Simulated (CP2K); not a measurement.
# C2H7Ga (SMILES [CH3][GaH][CH3]) at PBE0/TZV2P-MOLOPT-PBE0-GTH (core potential)

What is the energy change on altering one bond length of C2H7Ga at PBE0/TZV2P-MOLOPT-PBE0-GTH (core potential)? 

The results are computed with CP2K 2026.2.

4 further runs of the same task are left out: 1 that didn't finish, 3 set aside as unsound or not needed. Runs told in other sessions of the task aren't counted.

**1. The structure to begin with**

C2H7Ga: 10 atoms, total charge 0, spin state singlet. As SMILES, `[CH3][GaH][CH3]`. The shape is that of a PBE0-D4/def2-TZVP optimisation.

Bond lengths: C1–Ga2 1.971 Å, Ga2–C3 1.971 Å, C1–H4 1.096 Å, C1–H5 1.091 Å, C1–H6 1.092 Å, Ga2–H7 1.579 Å, C3–H8 1.096 Å, C3–H9 1.091 Å, C3–H10 1.092 Å. Some angles: C1–Ga2–C3 120.1°, C1–Ga2–H7 120.0°, C3–Ga2–H7 119.9°, Ga2–C1–H4 109.0°, Ga2–C1–H5 112.5°, Ga2–C1–H6 111.5°, Ga2–C3–H8 109.0°, Ga2–C3–H9 112.5°, Ga2–C3–H10 111.5°, H4–C1–H5 107.5°.

**2. The energy at PBE0/TZV2P-MOLOPT-PBE0-GTH (core potential)**

The input, calc.inp:

```
&GLOBAL
 PROJECT calc
 RUN_TYPE ENERGY
 PRINT_LEVEL MEDIUM
&END
&FORCE_EVAL
 METHOD Quickstep
 &DFT
  BASIS_SET_FILE_NAME BASIS_MOLOPT_UZH
  BASIS_SET_FILE_NAME BASIS_ADMM_UZH
  POTENTIAL_FILE_NAME POTENTIAL_UZH
  CHARGE 0
  MULTIPLICITY 1
  &QS
   METHOD GPW
   EPS_DEFAULT 1.0E-10
  &END
  &MGRID
   CUTOFF 400
   REL_CUTOFF 50
   NGRIDS 4
  &END
  &POISSON
   PERIODIC NONE
   POISSON_SOLVER MULTIPOLE
  &END
  &SCF
   SCF_GUESS ATOMIC
   EPS_SCF 1.0E-06
   MAX_SCF 80
   ADDED_MOS 3
   &DIAGONALIZATION
    ALGORITHM STANDARD
   &END
   &MIXING
    METHOD DIRECT_P_MIXING
    ALPHA 0.4
   &END
  &END
  &XC
   &XC_FUNCTIONAL
    &PBE
     SCALE_X 0.75
     SCALE_C 1.0
    &END
   &END
   &HF
    FRACTION 0.25
    &SCREENING
     EPS_SCHWARZ 1.0E-09
     SCREEN_ON_INITIAL_P F
    &END
    &INTERACTION_POTENTIAL
     POTENTIAL_TYPE COULOMB
    &END
    &MEMORY
     MAX_MEMORY 1050
    &END
   &END
  &END
  &AUXILIARY_DENSITY_MATRIX_METHOD
   ADMM_TYPE ADMMS
   EXCH_CORRECTION_FUNC PBEX
  &END
  &PRINT
   &MOMENTS
    PERIODIC F
    REFERENCE COM
    MAX_MOMENT 1
   &END
   &MO ON
    ENERGIES T
    OCCUPATION_NUMBERS T
    NDIGITS 6
    &EACH
     QS_SCF 0
    &END
    ADD_LAST NUMERIC
   &END
   &HIRSHFELD OFF
   &END
  &END
 &END
 &SUBSYS
  &CELL
   ABC [angstrom] 10.8 11.1 10.5
   PERIODIC NONE
  &END
  &COORD
   C     -1.063400     1.142800    -0.711800
   Ga     0.649000     0.266100    -0.281300
   C      0.681500    -1.321500     0.886900
   H     -1.533700     0.614200    -1.548200
   H     -0.935400     2.183800    -1.011500
   H     -1.759700     1.095200     0.128600
   H      1.997300     0.836500    -0.872600
   H      0.687700    -0.994000     1.932300
   H      1.569300    -1.935900     0.730500
   H     -0.209600    -1.938300     0.750100
  &END
  &TOPOLOGY
   &CENTER_COORDINATES
   &END
  &END
  &KIND C
   BASIS_SET ORB TZV2P-MOLOPT-PBE0-GTH-q4
   BASIS_SET AUX_FIT admm-tzp-q4
   POTENTIAL GTH-PBE0-q4
  &END
  &KIND Ga
   BASIS_SET ORB TZV2P-MOLOPT-PBE0-GTH-q13
   BASIS_SET AUX_FIT admm-tzp-q13
   POTENTIAL GTH-PBE0-q13
  &END
  &KIND H
   BASIS_SET ORB TZV2P-MOLOPT-PBE0-GTH-q1
   BASIS_SET AUX_FIT admm-tzp-q1
   POTENTIAL GTH-PBE0-q1
  &END
 &END
&END
```

Command:

```
$ OMP_NUM_THREADS=1 cp2k.psmp calc.inp > calc.out
```

Output (excerpt; [...] marks lines left out):

```text
CP2K| version string:                                       CP2K version 2026.2
[...]
 GLOBAL| Method name                                                        CP2K
[...]
 GLOBAL| Run type                                                         ENERGY
[...]
 DFT| Spin restricted Kohn-Sham (RKS) calculation                            RKS
 DFT| Multiplicity                                                             1
[...]
 DFT| Charge                                                                   0
[...]
 FUNCTIONAL| PBE:
 QS| Method:                                                                 GPW
[...]
 QS| Density cutoff [a.u.]:                                                200.0
[...]
 QS| Relative density cutoff [a.u.]:                                        25.0
[...]
                             - Atoms:                                         10
[...]
                             - Spherical basis functions:                    197
[...]
 Number of electrons:                                                         28
[...]
     1 P_Mix/Diag. 0.40E+00    4.5     2.08591665       -87.6933657533 -8.77E+01
[...]
    16 DIIS/Diag.  0.20E-06    2.6     0.00000026       -90.8522670858 -1.88E-12
  *** SCF run converged in    16 steps ***
[...]
  Overlap energy of the core charge distribution:               0.00000204557980
  Self energy of the core charge distribution:               -133.95601134431269
  Core Hamiltonian energy:                                     40.26831489599733
  Hartree energy:                                              18.61571395014293
  Exchange-correlation energy:                                -12.45926740338669
  Hartree-Fock Exchange energy:                                -3.32101922978260
  Total energy:                                               -90.85226708576192
[...]
                     Mulliken Population Analysis
 #  Atom  Element  Kind  Atomic population                           Net charge
       1     C        1          4.385169                             -0.385169
       2     Ga       2         12.578102                              0.421898
       3     C        1          4.386721                             -0.386721
       4     H        3          0.935558                              0.064442
       5     H        3          0.932979                              0.067021
       6     H        3          0.935919                              0.064081
       7     H        3          1.041623                             -0.041623
       8     H        3          0.935839                              0.064161
       9     H        3          0.932690                              0.067310
      10     H        3          0.935400                              0.064600
 # Total charge                             28.000000                 -0.000000
[...]
  Dipole moment [Debye]
    X= -0.5091016E+00 Y= -0.2166489E+00 Z=  0.2284042E+00  Total=      0.5985730
 ENERGY| Total FORCE_EVAL ( QS ) energy [hartree]            -90.852267085761923
[...]
```

Wall time 47 s (1 thread of Intel Xeon 6975P-C (Granite Rapids), shared host); peak memory 1.2 GiB.

**3. The distorted shape**

The input, molecule.xyz:

```xyz
10

C     -0.828242     1.407109    -0.293585
Ga     0.884158     0.530409     0.136915
C      0.916658    -1.057191     1.305115
H     -1.533700     0.614200    -1.548200
H     -0.700242     2.448109    -0.593285
H     -1.524542     1.359509     0.546815
H      2.232458     1.100809    -0.454385
H      0.922858    -0.729691     2.350515
H      1.804458    -1.671591     1.148715
H      0.025558    -1.673991     1.168315
```

The input, job.inp:

```
&GLOBAL
    PROJECT_NAME job
    RUN_TYPE ENERGY
    PRINT_LEVEL MEDIUM
&END GLOBAL
&FORCE_EVAL
    METHOD QS
    &DFT
        BASIS_SET_FILE_NAME BASIS_MOLOPT_UZH
        BASIS_SET_FILE_NAME BASIS_ADMM_UZH
        POTENTIAL_FILE_NAME POTENTIAL_UZH
        &QS
            METHOD GPW
            EPS_DEFAULT 1.0E-10
        &END QS
        &MGRID
            CUTOFF 400
            REL_CUTOFF 50
            NGRIDS 4
        &END MGRID
        ! isolated system
        &POISSON
            PERIODIC NONE
            POISSON_SOLVER MULTIPOLE
        &END POISSON
        &SCF
            SCF_GUESS ATOMIC
            EPS_SCF 1.0E-06
            MAX_SCF 150
            ADDED_MOS 5
            &DIAGONALIZATION
                ALGORITHM STANDARD
            &END DIAGONALIZATION
            &MIXING
                METHOD DIRECT_P_MIXING
                ALPHA 0.4
            &END MIXING
        &END SCF
        ! functional
        &XC
            &XC_FUNCTIONAL
                &PBE
                    SCALE_X 0.75
                    SCALE_C 1.0
                &END PBE
            &END XC_FUNCTIONAL
            &HF
                FRACTION 0.25
                &SCREENING
                    EPS_SCHWARZ 1.0E-09
                &END SCREENING
                &MEMORY
                    MAX_MEMORY 1050
                &END MEMORY
            &END HF
        &END XC
        &AUXILIARY_DENSITY_MATRIX_METHOD
            ADMM_TYPE ADMMS
            EXCH_CORRECTION_FUNC PBEX
        &END AUXILIARY_DENSITY_MATRIX_METHOD
        ! extra output
        &PRINT
            &MOMENTS
                PERIODIC F
                REFERENCE COM
                MAX_MOMENT 1
            &END MOMENTS
            &MO ON
                ENERGIES T
                OCCUPATION_NUMBERS T
                NDIGITS 6
                &EACH
                    QS_SCF 0
                &END EACH
                ADD_LAST NUMERIC
            &END MO
            &HIRSHFELD OFF
            &END HIRSHFELD
        &END PRINT
    &END DFT
    ! atoms, cell and kinds
    &SUBSYS
        &CELL
            ABC 10.8 11.1 10.9
            PERIODIC NONE
        &END CELL
        &TOPOLOGY
            COORD_FILE_NAME molecule.xyz
            COORD_FILE_FORMAT XYZ
            &CENTER_COORDINATES
            &END CENTER_COORDINATES
        &END TOPOLOGY
        &KIND C
            BASIS_SET ORB TZV2P-MOLOPT-PBE0-GTH-q4
            BASIS_SET AUX_FIT admm-tzp-q4
            POTENTIAL GTH-PBE0-q4
        &END KIND
        &KIND Ga
            BASIS_SET ORB TZV2P-MOLOPT-PBE0-GTH-q13
            BASIS_SET AUX_FIT admm-tzp-q13
            POTENTIAL GTH-PBE0-q13
        &END KIND
        &KIND H
            BASIS_SET ORB TZV2P-MOLOPT-PBE0-GTH-q1
            BASIS_SET AUX_FIT admm-tzp-q1
            POTENTIAL GTH-PBE0-q1
        &END KIND
    &END SUBSYS
&END FORCE_EVAL
```

Command:

```
$ OMP_NUM_THREADS=1 cp2k.psmp -i job.inp -o job.out
```

Output (excerpt; [...] marks lines left out):

```text
CP2K| version string:                                       CP2K version 2026.2
[...]
 GLOBAL| Method name                                                        CP2K
[...]
 GLOBAL| Run type                                                         ENERGY
[...]
 DFT| Spin restricted Kohn-Sham (RKS) calculation                            RKS
 DFT| Multiplicity                                                             1
[...]
 DFT| Charge                                                                   0
[...]
 FUNCTIONAL| PBE:
 QS| Method:                                                                 GPW
[...]
 QS| Density cutoff [a.u.]:                                                200.0
[...]
 QS| Relative density cutoff [a.u.]:                                        25.0
[...]
                             - Atoms:                                         10
[...]
                             - Spherical basis functions:                    197
[...]
 Number of electrons:                                                         28
[...]
     1 P_Mix/Diag. 0.40E+00    5.0     2.17912688       -87.5638868258 -8.76E+01
[...]
    16 DIIS/Diag.  0.83E-06    3.2     0.00000087       -90.7773300902 -1.53E-12
  *** SCF run converged in    16 steps ***
[...]
  Overlap energy of the core charge distribution:               0.00000174059895
  Self energy of the core charge distribution:               -133.95601134431269
  Core Hamiltonian energy:                                     39.95095186359161
  Hartree energy:                                              18.87268124107841
  Exchange-correlation energy:                                -12.35984509232205
  Hartree-Fock Exchange energy:                                -3.28510849886742
  Total energy:                                               -90.77733009023321
[...]
  Dipole moment [Debye]
    X= -0.2971873E+00 Y= -0.2787257E-01 Z=  0.5723538E+00  Total=      0.6455122
 ENERGY| Total FORCE_EVAL ( QS ) energy [hartree]            -90.777330090233207
[...]
```

Wall time 56 s (1 thread of Intel Xeon 6975P-C (Granite Rapids), shared host); peak memory 1.2 GiB.

**4. Outcome**

At PBE0/TZV2P-MOLOPT-PBE0-GTH (core potential):

| quantity | value |
| --- | --- |
| first shape: total energy | -90.85227 Eh |
| first shape: dipole moment | 0.60 D |
| first shape: HOMO energy | -7.63 eV |
| first shape: LUMO energy | -0.92 eV |
| first shape: HOMO–LUMO gap | 6.72 eV |
| distorted shape: total energy | -90.77733 Eh |
| distorted shape: dipole moment | 0.65 D |
| distorted shape: HOMO energy | -7.71 eV |
| distorted shape: LUMO energy | -1.23 eV |
| distorted shape: HOMO–LUMO gap | 6.48 eV |
| energy change with the C1–H4 bond stretched from 1.096 to 1.643 Å | 2.039 eV |

In words: With the C1–H4 bond stretched from 1.096 to 1.643 Å the energy rises by 2.04 eV (197 kJ/mol).
